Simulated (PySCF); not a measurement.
# CH6ClFOSi2: NMR shifts at several levels of theory, part 2 of 2

PySCF 2.14.0. Atoms count from 0. The steps go on from the part before.

**9. NMR shieldings: wB97X-D/pcSseg-1**

The job: settings as JSON, then the geometry in Å.

```
{"job": {"kind": "nmr", "xc": "wB97X-D", "basis": "pcSseg-1", "pop": false}, "charge": 0, "multiplicity": 1}
F      2.294617     1.442627    -0.769898
Si     1.771371     0.248521     0.192611
C      2.813608    -1.263832    -0.190966
Cl     2.146100    -2.632585     0.758524
O      0.206846    -0.061233    -0.161884
Si    -0.939600    -1.232606    -0.463158
H      1.919782     0.702193     1.593423
H      2.763212    -1.531542    -1.257098
H      3.871133    -1.141248     0.083327
H     -0.436088    -2.194267    -1.487234
H     -1.271687    -1.959622     0.794261
H     -2.153856    -0.545503    -0.984146
```

Level: GIAO wB97X-D/pcSseg-1 NMR shielding, non-relativistic, gas phase.

Output:

```text
coarse grid: 11856 points
cycle   1  E = -1255.7722599561  dE =  4.102e-01  |g| = 9.125e-01  |ddm| = 3.067e+00
cycle   2  E = -1255.7153405393  dE =  5.692e-02  |g| = 1.129e+00  |ddm| = 1.239e+00
cycle   3  E = -1255.9231278607  dE = -2.078e-01  |g| = 5.618e-02  |ddm| = 6.537e-01
cycle   4  E = -1255.9237451734  dE = -6.173e-04  |g| = 3.505e-02  |ddm| = 8.553e-02
cycle   5  E = -1255.9239452521  dE = -2.001e-04  |g| = 1.023e-02  |ddm| = 2.955e-02
cycle   6  E = -1255.9239631178  dE = -1.787e-05  |g| = 2.330e-03  |ddm| = 1.068e-02
cycle   7  E = -1255.9239641562  dE = -1.038e-06  |g| = 5.297e-04  |ddm| = 3.194e-03
final grid: 101856 points
cycle   8  E = -1255.9812982741  dE = -9.388e-05  |g| = 5.936e-03  |ddm| = 2.859e-02
cycle   9  E = -1255.9812998701  dE = -1.596e-06  |g| = 5.511e-03  |ddm| = 7.581e-03
cycle  10  E = -1255.9813040729  dE = -4.203e-06  |g| = 7.992e-04  |ddm| = 3.225e-03
cycle  11  E = -1255.9813041755  dE = -1.026e-07  |g| = 2.306e-04  |ddm| = 7.902e-04
cycle  12  E = -1255.9813041867  dE = -1.123e-08  |g| = 6.346e-05  |ddm| = 2.995e-04
cycle  13  E = -1255.9813041877  dE = -9.618e-10  |g| = 2.651e-05  |ddm| = 1.087e-04
converged SCF energy = -1255.9813041877

GIAO shielding tensors (ppm)
atom      isotropic    diamagn.    paramagn.     s11        s22        s33       span
  0 F      331.416     469.477    -138.061    266.840    342.268    385.140    118.300
  1 Si     381.402     877.719    -496.317    366.361    386.294    391.551     25.190
  2 C      153.318     255.963    -102.645    134.537    140.607    184.811     50.274
  3 Cl     959.881    1147.166    -187.285    857.550    932.238   1089.856    232.306
  4 O      298.835     399.712    -100.877    268.620    289.025    338.859     70.239
  5 Si     388.475     877.703    -489.228    348.441    360.295    456.690    108.249
  6 H       26.690      28.722      -2.031     23.539     23.959     32.573      9.034
  7 H       28.542      30.020      -1.478     24.022     26.802     34.803     10.781
  8 H       28.686      26.995       1.691     22.706     27.326     36.025     13.319
  9 H       26.396      28.815      -2.419     22.873     25.614     30.701      7.828
 10 H       26.380      28.539      -2.159     23.078     25.199     30.862      7.784
 11 H       26.493      28.654      -2.161     23.033     24.601     31.844      8.811
```

It took 18 s on 1 thread of Arm Neoverse V1, shared host; peak memory 0.88 GiB.

This run: δ C2 31.2, F0 -144.3, Si1 -28.5, Si5 -35.5, H9 4.96, H6 4.69 ppm (means over like atoms).

**10. Nuclear shieldings: LC-wPBE/pcSseg-1**

Settings changed since step 9:

```diff
@@ -1,2 +1,2 @@
-{"job": {"kind": "nmr", "xc": "wB97X-D", "basis": "pcSseg-1", "pop": false}, "charge": 0, "multiplicity": 1}
+{"job": {"kind": "nmr", "xc": "LC-wPBE", "basis": "pcSseg-1", "pop": false}, "charge": 0, "multiplicity": 1}
 F      2.294617     1.442627    -0.769898
```

Level: GIAO LC-wPBE/pcSseg-1 NMR shielding, non-relativistic, gas phase.

Output:

```text
coarse grid: 11856 points
cycle   1  E = -1255.3997850136  dE =  4.222e-01  |g| = 9.158e-01  |ddm| = 3.059e+00
cycle   2  E = -1255.3890645648  dE =  1.072e-02  |g| = 1.036e+00  |ddm| = 1.154e+00
cycle   3  E = -1255.5574251440  dE = -1.684e-01  |g| = 5.650e-02  |ddm| = 5.646e-01
cycle   4  E = -1255.5582027950  dE = -7.777e-04  |g| = 3.032e-02  |ddm| = 8.929e-02
cycle   5  E = -1255.5583817225  dE = -1.789e-04  |g| = 1.017e-02  |ddm| = 3.123e-02
cycle   6  E = -1255.5584004844  dE = -1.876e-05  |g| = 2.916e-03  |ddm| = 1.112e-02
cycle   7  E = -1255.5584020105  dE = -1.526e-06  |g| = 7.385e-04  |ddm| = 3.380e-03
final grid: 101856 points
cycle   8  E = -1255.6341375073  dE = -4.590e-05  |g| = 8.352e-03  |ddm| = 1.839e-02
cycle   9  E = -1255.6341381231  dE = -6.158e-07  |g| = 7.494e-03  |ddm| = 7.324e-03
cycle  10  E = -1255.6341453888  dE = -7.266e-06  |g| = 1.023e-03  |ddm| = 3.731e-03
cycle  11  E = -1255.6341455432  dE = -1.544e-07  |g| = 1.170e-04  |ddm| = 6.378e-04
cycle  12  E = -1255.6341455530  dE = -9.790e-09  |g| = 5.330e-05  |ddm| = 2.537e-04
cycle  13  E = -1255.6341455538  dE = -7.703e-10  |g| = 1.366e-05  |ddm| = 6.887e-05
converged SCF energy = -1255.6341455538

GIAO shielding tensors (ppm)
atom      isotropic    diamagn.    paramagn.     s11        s22        s33       span
  0 F      335.588     468.869    -133.281    271.741    348.749    386.273    114.533
  1 Si     378.753     878.097    -499.345    366.299    381.796    388.163     21.864
  2 C      159.420     256.149     -96.728    142.018    147.294    188.949     46.932
  3 Cl     971.218    1147.033    -175.815    874.418    944.411   1094.824    220.406
  4 O      305.691     399.363     -93.671    275.517    296.587    344.969     69.452
  5 Si     390.156     877.780    -487.624    349.324    360.629    460.516    111.193
  6 H       26.666      28.708      -2.042     23.515     23.963     32.518      9.003
  7 H       28.591      29.974      -1.383     23.995     26.759     35.019     11.024
  8 H       28.722      26.946       1.776     22.631     27.266     36.270     13.639
  9 H       26.404      28.790      -2.386     22.891     25.631     30.691      7.800
 10 H       26.380      28.497      -2.117     23.076     25.194     30.871      7.795
 11 H       26.481      28.604      -2.123     23.033     24.562     31.847      8.815
```

Run time: 24 s. Hardware: 1 thread of Arm Neoverse V1, shared host; peak memory 0.82 GiB.

Key values: δ C2 29.1, F0 -129.7, Si1 -20.3, Si5 -31.7, H9 4.90, H6 4.66 ppm (means over like atoms).

**11. NMR shieldings: PBE0/6-31G**

Settings changed since step 10:

```diff
@@ -1,2 +1,2 @@
-{"job": {"kind": "nmr", "xc": "LC-wPBE", "basis": "pcSseg-1", "pop": false}, "charge": 0, "multiplicity": 1}
+{"job": {"kind": "nmr", "xc": "PBE0", "basis": "6-31G", "pop": true}, "charge": 0, "multiplicity": 1}
 F      2.294617     1.442627    -0.769898
```

Method: GIAO PBE0/6-31G NMR shielding, non-relativistic, gas phase.

Output:

```text
coarse grid: 11856 points
cycle   1  E = -1255.1569385061  dE =  6.171e-01  |g| = 8.798e-01  |ddm| = 3.206e+00
cycle   2  E = -1254.9065957303  dE =  2.503e-01  |g| = 1.459e+00  |ddm| = 2.101e+00
cycle   3  E = -1255.3070919567  dE = -4.005e-01  |g| = 1.026e-01  |ddm| = 1.362e+00
cycle   4  E = -1255.3092467187  dE = -2.155e-03  |g| = 5.697e-02  |ddm| = 1.679e-01
cycle   5  E = -1255.3097895843  dE = -5.429e-04  |g| = 1.404e-02  |ddm| = 5.114e-02
cycle   6  E = -1255.3098343303  dE = -4.475e-05  |g| = 1.623e-03  |ddm| = 1.725e-02
cycle   7  E = -1255.3098350913  dE = -7.610e-07  |g| = 4.718e-04  |ddm| = 2.902e-03
final grid: 101856 points
cycle   8  E = -1255.2549887615  dE = -1.751e-06  |g| = 6.820e-03  |ddm| = 1.319e-02
cycle   9  E = -1255.2549758169  dE =  1.294e-05  |g| = 1.043e-02  |ddm| = 1.428e-02
cycle  10  E = -1255.2549991761  dE = -2.336e-05  |g| = 8.176e-04  |ddm| = 8.756e-03
cycle  11  E = -1255.2549993328  dE = -1.567e-07  |g| = 1.351e-04  |ddm| = 8.650e-04
cycle  12  E = -1255.2549993369  dE = -4.105e-09  |g| = 3.789e-05  |ddm| = 1.836e-04
cycle  13  E = -1255.2549993372  dE = -2.888e-10  |g| = 1.088e-05  |ddm| = 4.467e-05
converged SCF energy = -1255.2549993372

GIAO shielding tensors (ppm)
atom      isotropic    diamagn.    paramagn.     s11        s22        s33       span
  0 F      356.886     471.132    -114.246    296.388    377.079    397.191    100.802
  1 Si     436.876     875.900    -439.024    425.393    437.318    447.915     22.522
  2 C      171.407     258.809     -87.403    150.301    161.508    202.412     52.111
  3 Cl     971.134    1145.208    -174.074    879.663    946.705   1087.033    207.370
  4 O      322.944     407.803     -84.860    261.044    321.444    386.343    125.299
  5 Si     448.067     877.463    -429.395    405.232    414.997    523.974    118.742
  6 H       27.286      28.446      -1.160     23.645     23.746     34.469     10.824
  7 H       29.981      30.660      -0.680     25.312     27.977     36.653     11.341
  8 H       30.100      30.046       0.054     23.836     28.532     37.932     14.096
  9 H       27.298      28.176      -0.878     22.898     26.476     32.521      9.623
 10 H       27.241      27.717      -0.476     23.167     25.851     32.704      9.537
 11 H       27.191      28.058      -0.866     22.646     25.307     33.621     10.976
```

It took 7.9 s on 1 thread of Arm Neoverse V1, shared host; peak memory 0.49 GiB.

In short: δ C2 28.1, F0 -179.5, Si1 7.9, Si5 -3.3, H9 5.37, H6 5.33 ppm (means over like atoms).

**12. Nuclear shieldings: PBE0/STO-3G**

Settings changed since step 11:

```diff
@@ -1,2 +1,2 @@
-{"job": {"kind": "nmr", "xc": "PBE0", "basis": "6-31G", "pop": true}, "charge": 0, "multiplicity": 1}
+{"job": {"kind": "nmr", "xc": "PBE0", "basis": "STO-3G", "pop": true}, "charge": 0, "multiplicity": 1}
 F      2.294617     1.442627    -0.769898
```

Method: GIAO PBE0/STO-3G NMR shielding, non-relativistic, gas phase.

Output:

```text
coarse grid: 11856 points
cycle   1  E = -1240.6422177626  dE = -3.181e-03  |g| = 7.055e-01  |ddm| = 4.096e+00
cycle   2  E = -1240.4999742321  dE =  1.422e-01  |g| = 1.099e+00  |ddm| = 2.689e+00
cycle   3  E = -1240.8406194187  dE = -3.406e-01  |g| = 8.990e-02  |ddm| = 1.593e+00
cycle   4  E = -1240.8429784299  dE = -2.359e-03  |g| = 4.187e-02  |ddm| = 2.099e-01
cycle   5  E = -1240.8436000685  dE = -6.216e-04  |g| = 6.043e-03  |ddm| = 7.589e-02
cycle   6  E = -1240.8436145527  dE = -1.448e-05  |g| = 1.352e-03  |ddm| = 1.253e-02
cycle   7  E = -1240.8436151476  dE = -5.949e-07  |g| = 4.165e-04  |ddm| = 2.531e-03
final grid: 101856 points
cycle   8  E = -1240.7726403887  dE = -4.236e-07  |g| = 4.294e-03  |ddm| = 1.211e-02
cycle   9  E = -1240.7726372373  dE =  3.151e-06  |g| = 5.325e-03  |ddm| = 1.403e-02
cycle  10  E = -1240.7726462885  dE = -9.051e-06  |g| = 1.481e-04  |ddm| = 7.829e-03
cycle  11  E = -1240.7726462952  dE = -6.699e-09  |g| = 3.069e-05  |ddm| = 2.427e-04
cycle  12  E = -1240.7726462955  dE = -3.224e-10  |g| = 1.001e-05  |ddm| = 6.665e-05
converged SCF energy = -1240.7726462955

GIAO shielding tensors (ppm)
atom      isotropic    diamagn.    paramagn.     s11        s22        s33       span
  0 F      493.939     456.070      37.869    360.996    529.413    591.410    230.414
  1 Si     540.681     867.640    -326.959    469.230    554.259    598.553    129.323
  2 C      205.977     248.253     -42.275    185.041    188.287    244.604     59.563
  3 Cl    1046.271    1127.636     -81.366    996.799   1025.254   1116.759    119.959
  4 O      493.769     386.804     106.965    290.676    573.690    616.942    326.266
  5 Si     563.528     868.043    -304.516    515.336    522.220    653.027    137.691
  6 H       29.650      31.930      -2.280     25.371     26.420     37.158     11.788
  7 H       30.957      29.810       1.147     26.086     28.307     38.477     12.391
  8 H       30.953      27.943       3.010     24.741     28.617     39.500     14.759
  9 H       30.278      31.406      -1.127     26.012     29.118     35.706      9.693
 10 H       30.130      31.301      -1.171     25.945     28.294     36.151     10.206
 11 H       29.963      31.430      -1.467     25.622     27.159     37.109     11.487
```

It took 4 s on 1 thread of Arm Neoverse V1, shared host; peak memory 0.43 GiB.

This run: δ C2 28.7, F0 -189.5, Si1 -23.1, Si5 -45.9, H6 2.96, H9 2.48 ppm (means over like atoms).

**13. Run by run: NMR shifts**

Shifts (ppm) of some atoms, chosen among heavy atoms and hydrogens apart, means over like atoms, with basis size and wall time:

```csv
run,H9,H6,F0,Si1,Si5,Cl3,O4,functions,time
PBE0/pcSseg-1,5.05,4.77,-148.4,-28.5,-35.8,-13,38.3,153,13 s
mPW1PW91/pcSseg-1,5.00,4.73,-149.1,-29.4,-35.8,-15,37.3,153,13 s
WP04/pcSseg-1,4.25,4.14,-161.9,-46.7,-44.8,-2,25.6,153,13 s
B97-2/pcSseg-1,4.93,4.66,-151.7,-32.0,-37.6,-12,34.4,153,13 s
BHandHLYP/pcSseg-1,4.75,4.47,-135.6,-35.0,-41.0,-31,32.9,153,12 s
CAM-B3LYP/pcSseg-1,4.93,4.65,-138.9,-30.3,-39.6,-16,41.5,153,19 s
wB97X-D/pcSseg-1,4.96,4.69,-144.3,-28.5,-35.5,-21,34.4,153,18 s
LC-wPBE/pcSseg-1,4.90,4.66,-129.7,-20.3,-31.7,-24,33.0,153,24 s
PBE0/6-31G,5.37,5.33,-179.5,7.9,-3.3,-40,-4.5,78,7.9 s
PBE0/STO-3G,2.48,2.96,-189.5,-23.1,-45.9,-20,-152.1,48,4 s
```

**14. Results**

The summary covers parts 1 to 2.

| quantity | value |
| --- | --- |
| point group | C1 |
| rotational constants (main isotopes) | 1.71, 1.65, 0.90 GHz |
| 13C shifts against TMS (PBE0/pcSseg-1) | 31.5 ppm |
| 1H shifts against TMS (PBE0/pcSseg-1, means over atoms taken as alike) | 5.05, 4.77, 2.87, 2.73 ppm |
| 19F shifts against CFCl3 (PBE0/pcSseg-1) | -148.4 ppm |
| 29Si shifts against TMS (PBE0/pcSseg-1) | -28.5, -35.8 ppm |
| 35Cl shifts against HCl (PBE0/pcSseg-1) | -13 ppm |
| 17O shifts against H2O (PBE0/pcSseg-1) | 38.3 ppm |
| range of the shift of Si1 (minimal bases aside) | -46.7 to 7.9 ppm |
| property runs in this session | 10, of which 0 failed and 1 gave unsound results |

**Reading.** Single values in the summary come from the first sound run of each kind (PBE0/pcSseg-1), which need not be the best level. The start of the PBE0/def2-SVP relaxation was shaken at random by about 0.01 Å, so part of the energy gained, and of the first lengths quoted, undoes that. Over 15 steps the energy fell by 0.231 eV; of the close pairs, Si5–H11 changed most, 1.446 to 1.489 Å. At PBE0/pcSseg-1: The widest tensor belongs to Cl3: span 235 ppm, with a paramagnetic part of -191 ppm. Leaving out the minimal-basis runs, which are unusable for shieldings: Across the 9 runs the shift of Si1 moves most, between -46.7 (WP04/pcSseg-1) and 7.9 ppm (PBE0/6-31G).
